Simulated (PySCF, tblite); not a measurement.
# C₆H₁₆BNSi: geometry, infrared bands and NMR shifts

Aim: predict the infrared bands and NMR shifts of C₆H₁₆BNSi (`C#[N+][B@-](C)(C[SiH3])C(C)C`).

Computed with tblite 0.8.0 and PySCF 2.14.0, with density-fitted response routines of our own, on a single molecule in the gas phase. Atoms count from 0, in the outputs and in this text.

### 1 Starting geometry

25 atoms, charge 0, multiplicity 1; geometry from: force field or distance geometry start.

Bonds of the start (Å): C0–N1 1.16, N1–B2 1.48, B2–C3 1.61, B2–C4 1.62, C4–Si5 1.89, B2–C6 1.66, C6–C7 1.54, C6–C8 1.53, C0–H9 1.07, C3–H10 1.11, C3–H11 1.10, C3–H12 1.13, C4–H13 1.11, C4–H14 1.12, Si5–H15 1.47, Si5–H16 1.46, Si5–H17 1.48, C6–H18 1.10, C7–H19 1.11, C7–H20 1.11, C7–H21 1.11, C8–H22 1.11, C8–H23 1.11, C8–H24 1.11.

### 2 Geometry optimisation with GFN2-xTB

The job: settings as JSON, then the geometry in Å.

```
{"job": {"kind": "relax", "xc": "GFN2-xTB", "basis": "xTB"}, "charge": 0, "multiplicity": 1}
C     -0.307000    -0.170700     3.010600
N     -0.013900    -0.180300     1.885700
B      0.397100    -0.209100     0.460300
C      1.242200    -1.548400     0.184000
C      1.338000     1.088800     0.197400
Si     1.911100     1.287900    -1.591300
C     -0.970400    -0.192300    -0.481500
C     -1.878600    -1.392000    -0.176600
C     -1.769100     1.104500    -0.329500
H     -0.600500    -0.153500     4.035900
H      2.276300    -1.443600     0.572300
H      1.282000    -1.786800    -0.891300
H      0.773800    -2.415500     0.727800
H      2.249000     1.008500     0.824600
H      0.810600     2.026700     0.498900
H      2.819000     2.444800    -1.658900
H      0.768600     1.530600    -2.471200
H      2.638000     0.078700    -2.021600
H     -0.662200    -0.277900    -1.535400
H     -2.772800    -1.368700    -0.834900
H     -2.232800    -1.378500     0.879600
H     -1.359800    -2.350500    -0.379900
H     -1.183400     1.984100    -0.684500
H     -2.067400     1.273400     0.728000
H     -2.698700     1.064200    -0.939400
```

On the command line:

```sh
OMP_NUM_THREADS=1 python probes_run.py task.json out
```

This one command runs all jobs of the session in turn.

What it wrote:

```text
step      E/eV     max force
  0    -729.78298    1.419
  1    -729.86815    2.611
  2    -729.86297    2.990
  3    -729.93339    0.524
  4    -729.94486    0.337
  5    -729.96121    0.397
  6    -729.96637    0.237
  7    -729.97271    0.171
  8    -729.97610    0.156
  9    -729.97836    0.093
 10    -729.97962    0.101
 11    -729.98098    0.106
 12    -729.98245    0.106
 13    -729.98399    0.099
 14    -729.98540    0.078
 15    -729.98674    0.076
 16    -729.98803    0.114
 17    -729.98915    0.094
 18    -729.98995    0.047
 19    -729.99058    0.044
 20    -729.99123    0.085
 21    -729.99200    0.099
 22    -729.99287    0.072
 23    -729.99368    0.059
 24    -729.99432    0.051
 25    -729.99479    0.061
 26    -729.99514    0.041
 27    -729.99545    0.044
 28    -729.99576    0.040
 29    -729.99609    0.056
 30    -729.99646    0.053
 31    -729.99680    0.061
 32    -729.99705    0.042
 33    -729.99720    0.030
 34    -729.99732    0.025
 35    -729.99745    0.044
 36    -729.99760    0.048
 37    -729.99773    0.027
 38    -729.99782    0.021
 39    -729.99790    0.026
 40    -729.99799    0.038
 41    -729.99810    0.037
 42    -729.99822    0.026
 43    -729.99835    0.024
 44    -729.99847    0.032
 45    -729.99858    0.035
 46    -729.99867    0.022
 47    -729.99875    0.021
 48    -729.99883    0.031
 49    -729.99894    0.046
 50    -729.99906    0.043
 51    -729.99916    0.022
 52    -729.99925    0.019
 53    -729.99933    0.029
 54    -729.99942    0.036
 55    -729.99951    0.026
 56    -729.99958    0.021
 57    -729.99966    0.021
 58    -729.99975    0.033
 59    -729.99985    0.032
 60    -729.99992    0.015
 61    -729.99998    0.015
 62    -730.00004    0.019
 63    -730.00008    0.021
 64    -730.00011    0.011
 65    -730.00013    0.010
 66    -730.00015    0.013
 67    -730.00018    0.016
 68    -730.00019    0.010
 69    -730.00020    0.007
```

Hardware: 1 thread of Arm Neoverse V2, shared host.

Step by step: (not every step is listed) (the energy doesn't fall at every step)

```csv
step,energy from step 0 (eV),largest force (eV/Å)
0,0.0000,1.4194
1,-0.0852,2.6108
2,-0.0800,2.9896
3,-0.1504,0.5241
4,-0.1619,0.3374
5,-0.1782,0.3973
6,-0.1834,0.2375
7,-0.1897,0.1709
8,-0.1931,0.1562
13,-0.2010,0.0985
18,-0.2070,0.0468
23,-0.2107,0.0589
28,-0.2128,0.0404
33,-0.2142,0.0304
38,-0.2148,0.0206
43,-0.2154,0.0244
48,-0.2159,0.0307
53,-0.2164,0.0286
58,-0.2168,0.0331
63,-0.2171,0.0208
64,-0.2171,0.0110
65,-0.2172,0.0103
66,-0.2172,0.0127
67,-0.2172,0.0157
68,-0.2172,0.0105
69,-0.2172,0.0067
```

Distances of close pairs at the start and the end, largest changes first:

```csv
bond,before (Å),after (Å),change (Å)
C3–H12,1.126,1.088,-0.038
N1–B2,1.484,1.454,-0.030
C8–H22,1.115,1.087,-0.028
B2–C3,1.608,1.635,+0.027
C4–H14,1.117,1.092,-0.025
C7–H20,1.114,1.090,-0.024
C7–H21,1.109,1.086,-0.022
C8–H24,1.113,1.090,-0.022
```

The end geometry stands in the next job.

### 3 Vibrational analysis with GFN2-xTB

The job: settings as JSON, then the geometry in Å.

```
{"job": {"kind": "ir", "xc": "GFN2-xTB", "basis": "xTB"}, "charge": 0, "multiplicity": 1}
C     -0.309309    -0.065456     2.897960
N      0.021702    -0.182656     1.803427
B      0.407127    -0.245165     0.403153
C      1.243630    -1.636298     0.207126
C      1.357259     1.078317     0.187906
Si     1.955366     1.361263    -1.586828
C     -1.005803    -0.219783    -0.463795
C     -1.916174    -1.408823    -0.150292
C     -1.801847     1.075008    -0.297435
H     -0.601775     0.045652     3.902663
H      2.234269    -1.574567     0.652762
H      1.375450    -1.844838    -0.850548
H      0.742412    -2.494636     0.649272
H      2.239061     0.986912     0.827587
H      0.842785     1.980660     0.526097
H      2.863831     2.519669    -1.598318
H      0.842063     1.660136    -2.493851
H      2.691762     0.204019    -2.101893
H     -0.718957    -0.294675    -1.517910
H     -2.804875    -1.389359    -0.781206
H     -2.243231    -1.383979     0.889073
H     -1.401502    -2.349552    -0.324170
H     -1.215821     1.935955    -0.607487
H     -2.101638     1.217711     0.740868
H     -2.706719     1.048630    -0.905029
```

What it wrote:

```text
mode    cm-1     km/mol
  1      48.7      0.70
  2      61.8      0.24
  3      80.0     10.10
  4      87.9      9.55
  5     111.9      0.06
  6     143.7      0.25
  7     158.0      0.55
  8     199.9      0.26
  9     221.0      0.23
 10     239.1      0.44
 11     264.5      2.55
 12     294.5      0.59
 13     321.6      2.95
 14     341.2      0.78
 15     403.1      2.35
 16     419.8      3.17
 17     480.6      3.04
 18     506.0     32.93
 19     539.1     52.39
 20     596.2     21.13
 21     609.6     25.77
 22     619.7     33.30
 23     735.7     35.86
 24     754.7      3.83
 25     793.2    263.23
 26     801.4     61.51
 27     805.9    309.50
 28     811.2    297.76
 29     841.6     21.61
 30     936.5     16.47
 31     944.3      0.64
 32     958.5     10.86
 33     965.1     48.96
 34     986.0     13.48
 35    1017.2     56.54
 36    1077.9      2.51
 37    1097.0      1.33
 38    1140.1      1.52
 39    1174.4     21.50
 40    1176.5      4.79
 41    1272.2     22.30
 42    1320.4      1.33
 43    1385.0      3.23
 44    1407.6      0.82
 45    1420.6      1.21
 46    1484.9      1.75
 47    1506.5      0.28
 48    1510.8      1.49
 49    1515.6      0.33
 50    1519.3      1.95
 51    1521.1      1.61
 52    1529.7      0.22
 53    2182.0    448.41
 54    2212.8    347.37
 55    2228.3    351.77
 56    2244.2    225.98
 57    2930.7     46.27
 58    2942.6     71.46
 59    2963.5     43.86
 60    2990.2      8.85
 61    2995.0    111.31
 62    3000.9      5.18
 63    3008.1     98.83
 64    3017.1     70.03
 65    3026.5     49.86
 66    3043.2     47.32
 67    3048.1     23.31
 68    3049.2     48.56
 69    3346.3    174.23
```

Hardware: 1 thread of Arm Neoverse V2, shared host.

Which atoms move in the most intense modes:

```csv
cm⁻¹,km/mol,atoms
793,263.2,"H17 39 %, H16 36 %"
806,309.5,"H17 37 %, H15 34 %"
811,297.8,"H15 36 %, H16 34 %"
2182,448.4,H15 95 %
2213,347.4,"N1 50 %, C0 39 %"
2228,351.8,H16 90 %
2244,226.0,H17 91 %
3346,174.2,"H9 86 %, C0 13 %"
```

### 4 Shielding tensors: PBE0/pcSseg-1

Settings changed since step 3:

```diff
@@ -1,2 +1,2 @@
-{"job": {"kind": "ir", "xc": "GFN2-xTB", "basis": "xTB"}, "charge": 0, "multiplicity": 1}
+{"job": {"kind": "nmr", "xc": "PBE0", "basis": "pcSseg-1"}, "charge": 0, "multiplicity": 1}
 C     -0.309309    -0.065456     2.897960
```

With the program's defaults for keys left out, this is: GIAO PBE0/pcSseg-1 NMR shielding, non-relativistic, gas phase.

What it wrote:

```text
coarse grid: 20208 points
cycle   1  E = -606.5541246947  dE =  8.090e-01  |g| = 7.432e-01  |ddm| = 4.265e+00
cycle   2  E = -605.9983664715  dE =  5.558e-01  |g| = 1.614e+00  |ddm| = 2.202e+00
cycle   3  E = -606.7066685845  dE = -7.083e-01  |g| = 1.967e-01  |ddm| = 1.616e+00
cycle   4  E = -606.7149878793  dE = -8.319e-03  |g| = 8.943e-02  |ddm| = 2.097e-01
cycle   5  E = -606.7162780390  dE = -1.290e-03  |g| = 4.565e-02  |ddm| = 7.124e-02
cycle   6  E = -606.7167315568  dE = -4.535e-04  |g| = 6.228e-03  |ddm| = 3.312e-02
cycle   7  E = -606.7167396516  dE = -8.095e-06  |g| = 1.683e-03  |ddm| = 5.894e-03
final grid: 187328 points
cycle   8  E = -606.7678818952  dE = -7.317e-05  |g| = 9.896e-03  |ddm| = 4.245e-02
cycle   9  E = -606.7678634519  dE =  1.844e-05  |g| = 1.305e-02  |ddm| = 1.994e-02
cycle  10  E = -606.7679039300  dE = -4.048e-05  |g| = 3.844e-03  |ddm| = 1.254e-02
cycle  11  E = -606.7679072025  dE = -3.273e-06  |g| = 4.952e-04  |ddm| = 2.462e-03
cycle  12  E = -606.7679072447  dE = -4.219e-08  |g| = 2.081e-04  |ddm| = 4.789e-04
cycle  13  E = -606.7679072553  dE = -1.063e-08  |g| = 4.121e-05  |ddm| = 2.195e-04
cycle  14  E = -606.7679072557  dE = -3.947e-10  |g| = 9.345e-06  |ddm| = 5.078e-05
converged SCF energy = -606.7679072557

GIAO shielding tensors (ppm)
atom      isotropic    diamagn.    paramagn.     s11        s22        s33       span
  0 C       75.625     265.790    -190.165      3.619      8.593    214.661    211.042
  1 N       16.345     328.503    -312.158   -165.269   -149.768    364.073    529.343
  2 B      128.523     183.114     -54.590    121.841    126.978    136.751     14.910
  3 C      175.550     249.677     -74.127    166.667    171.438    188.545     21.877
  4 C      177.052     253.612     -76.560    167.113    170.625    193.419     26.306
  5 Si     426.956     879.973    -453.017    401.272    404.075    475.522     74.249
  6 C      160.587     247.504     -86.916    155.261    160.979    165.522     10.261
  7 C      166.222     247.303     -81.081    150.751    160.232    187.684     36.934
  8 C      166.849     248.142     -81.293    151.616    161.674    187.257     35.641
  9 H       27.412      31.269      -3.857     22.806     23.342     36.087     13.280
 10 H       31.836      31.279       0.556     27.704     29.681     38.121     10.417
 11 H       31.563      32.274      -0.711     27.961     29.322     37.405      9.444
 12 H       31.636      31.642      -0.007     27.211     30.349     37.347     10.136
 13 H       31.901      32.169      -0.268     27.547     30.231     37.925     10.377
 14 H       31.828      33.521      -1.692     27.971     30.742     36.772      8.801
 15 H       27.800      28.507      -0.707     24.091     25.023     34.286     10.196
 16 H       27.891      29.827      -1.936     23.580     27.620     32.473      8.893
 17 H       27.947      29.484      -1.537     23.817     27.059     32.966      9.149
 18 H       30.889      34.502      -3.613     27.632     29.549     35.486      7.854
 19 H       30.775      30.269       0.507     26.174     28.060     38.092     11.917
 20 H       31.331      31.758      -0.427     27.381     30.422     36.189      8.808
 21 H       30.455      31.301      -0.846     24.584     30.007     36.773     12.188
 22 H       30.467      32.410      -1.943     24.726     30.481     36.193     11.467
 23 H       31.339      32.524      -1.185     27.557     30.355     36.106      8.548
 24 H       30.803      30.853      -0.051     26.342     27.984     38.083     11.741
```

Run time: 60 s. Hardware: 1 thread of Arm Neoverse V2, shared host; peak memory 1.1 GiB.

Shifts follow as δ = σ(reference) − σ, with reference shieldings (ppm) from runs at the same level and on the same kind of geometry: ¹H TMS 31.72, ¹³C TMS 186.9, ²⁹Si TMS 349.2, ¹⁵N NH3 267.7, ¹¹B BF3·OEt2 100.1. The references are single molecules in the gas phase, so shifts against H2O, NH3, PH3, H3PO4 or CFCl3 are not on the usual liquid scales and can be off by tens of ppm. Atoms listed in one row are averaged.

```csv
atoms,environment,σ (ppm),δ (ppm),δ scaled to CDCl3
C0,nitrilium-type carbon,75.6,111.3,106.7
C6,sp3 CH bonded to B,160.6,26.3,23.8
C7,methyl carbon,166.2,20.7,18.3
C8,methyl carbon,166.8,20.1,17.7
C3,methyl carbon bonded to B,175.6,11.4,9.2
C4,sp3 CH2 bonded to B and Si,177.1,9.9,7.7
H9,hydrogen on a nitrilium-type carbon,27.41,4.31,4.16
"H15, H16, H17",hydrogen on a silicon bonded to C,27.88,3.84,–
"H19, H20, H21",hydrogen on a methyl carbon,30.85,0.86,0.92
"H22, H23, H24",hydrogen on a methyl carbon,30.87,0.85,0.90
H18,hydrogen on an sp3 CH bonded to B,30.89,0.83,0.89
"H10, H11, H12",hydrogen on a methyl carbon bonded to B,31.68,0.04,0.14
H14,hydrogen on an sp3 CH2 bonded to B and Si,31.83,-0.11,0.00
H13,hydrogen on an sp3 CH2 bonded to B and Si,31.90,-0.18,-0.07
N1,donor nitrogen of a Lewis adduct,16.3,251.4,–
B2,"boron bonded to 3 C, N",128.5,-28.5,–
Si5,"silicon bonded to C, 3 H",427.0,-77.8,–
```

The scaled column applies a straight-line fit of computed shieldings to shifts measured in CDCl3 (root-mean-square error 0.16 ppm for H, 1.9 ppm for C).

Charges from the same density, by scheme (e):

```csv
atoms,Mulliken,IAO,Hirshfeld,ESP fit
C0,0.14,0.03,0.15,-0.06
N1,-0.16,0.09,0.04,-0.08
B2,0.46,0.05,0.06,0.50
C3,-0.43,-0.53,-0.20,-0.59
C4,-0.71,-0.63,-0.23,-0.42
Si5,0.47,0.60,0.30,0.37
C6,-0.50,-0.19,-0.08,0.49
C7,-0.21,-0.41,-0.13,-0.57
C8,-0.21,-0.41,-0.13,-0.57
```

Mayer bond orders: C0–N1 2.66, N1–B2 0.59, B2–C3 1.00, B2–C4 0.86, C4–Si5 0.95, B2–C6 0.83, C6–C7 1.05, C6–C8 1.04.

### 5 What came out

| quantity | value |
| --- | --- |
| strongest single infrared mode (GFN2-xTB) | 2182 cm⁻¹, 448 km/mol |
| zero-point energy (GFN2-xTB) | 127.8 kcal/mol |
| ¹³C shifts against TMS (PBE0/pcSseg-1) | 111.3, 26.3, 20.7, 20.1, 11.4, 9.9 ppm |
| ¹H shifts against TMS (PBE0/pcSseg-1, means over atoms taken as alike) | 4.31, 3.84, 0.86, 0.85, 0.83, 0.04, -0.11, -0.18 ppm |
| ¹⁵N shifts against NH3 (PBE0/pcSseg-1) | 251.4 ppm |
| ¹¹B shifts against BF3·OEt2 (PBE0/pcSseg-1) | -28.5 ppm |
| ²⁹Si shifts against TMS (PBE0/pcSseg-1) | -77.8 ppm |

**Reading.** Over 69 steps the energy fell by 0.217 eV; of the close pairs, C3–H12 changed most, 1.126 to 1.088 Å. No mode is imaginary among the 69: a minimum at this level. The strongest single mode, at 2182 cm⁻¹, moves mainly H15. Unscaled tight-binding wavenumbers are off by several per cent, some by more. Its intensities can rank the bands wrongly. At PBE0/pcSseg-1: Shielding is most anisotropic at N1 (span 529 ppm, paramagnetic term -312 ppm).
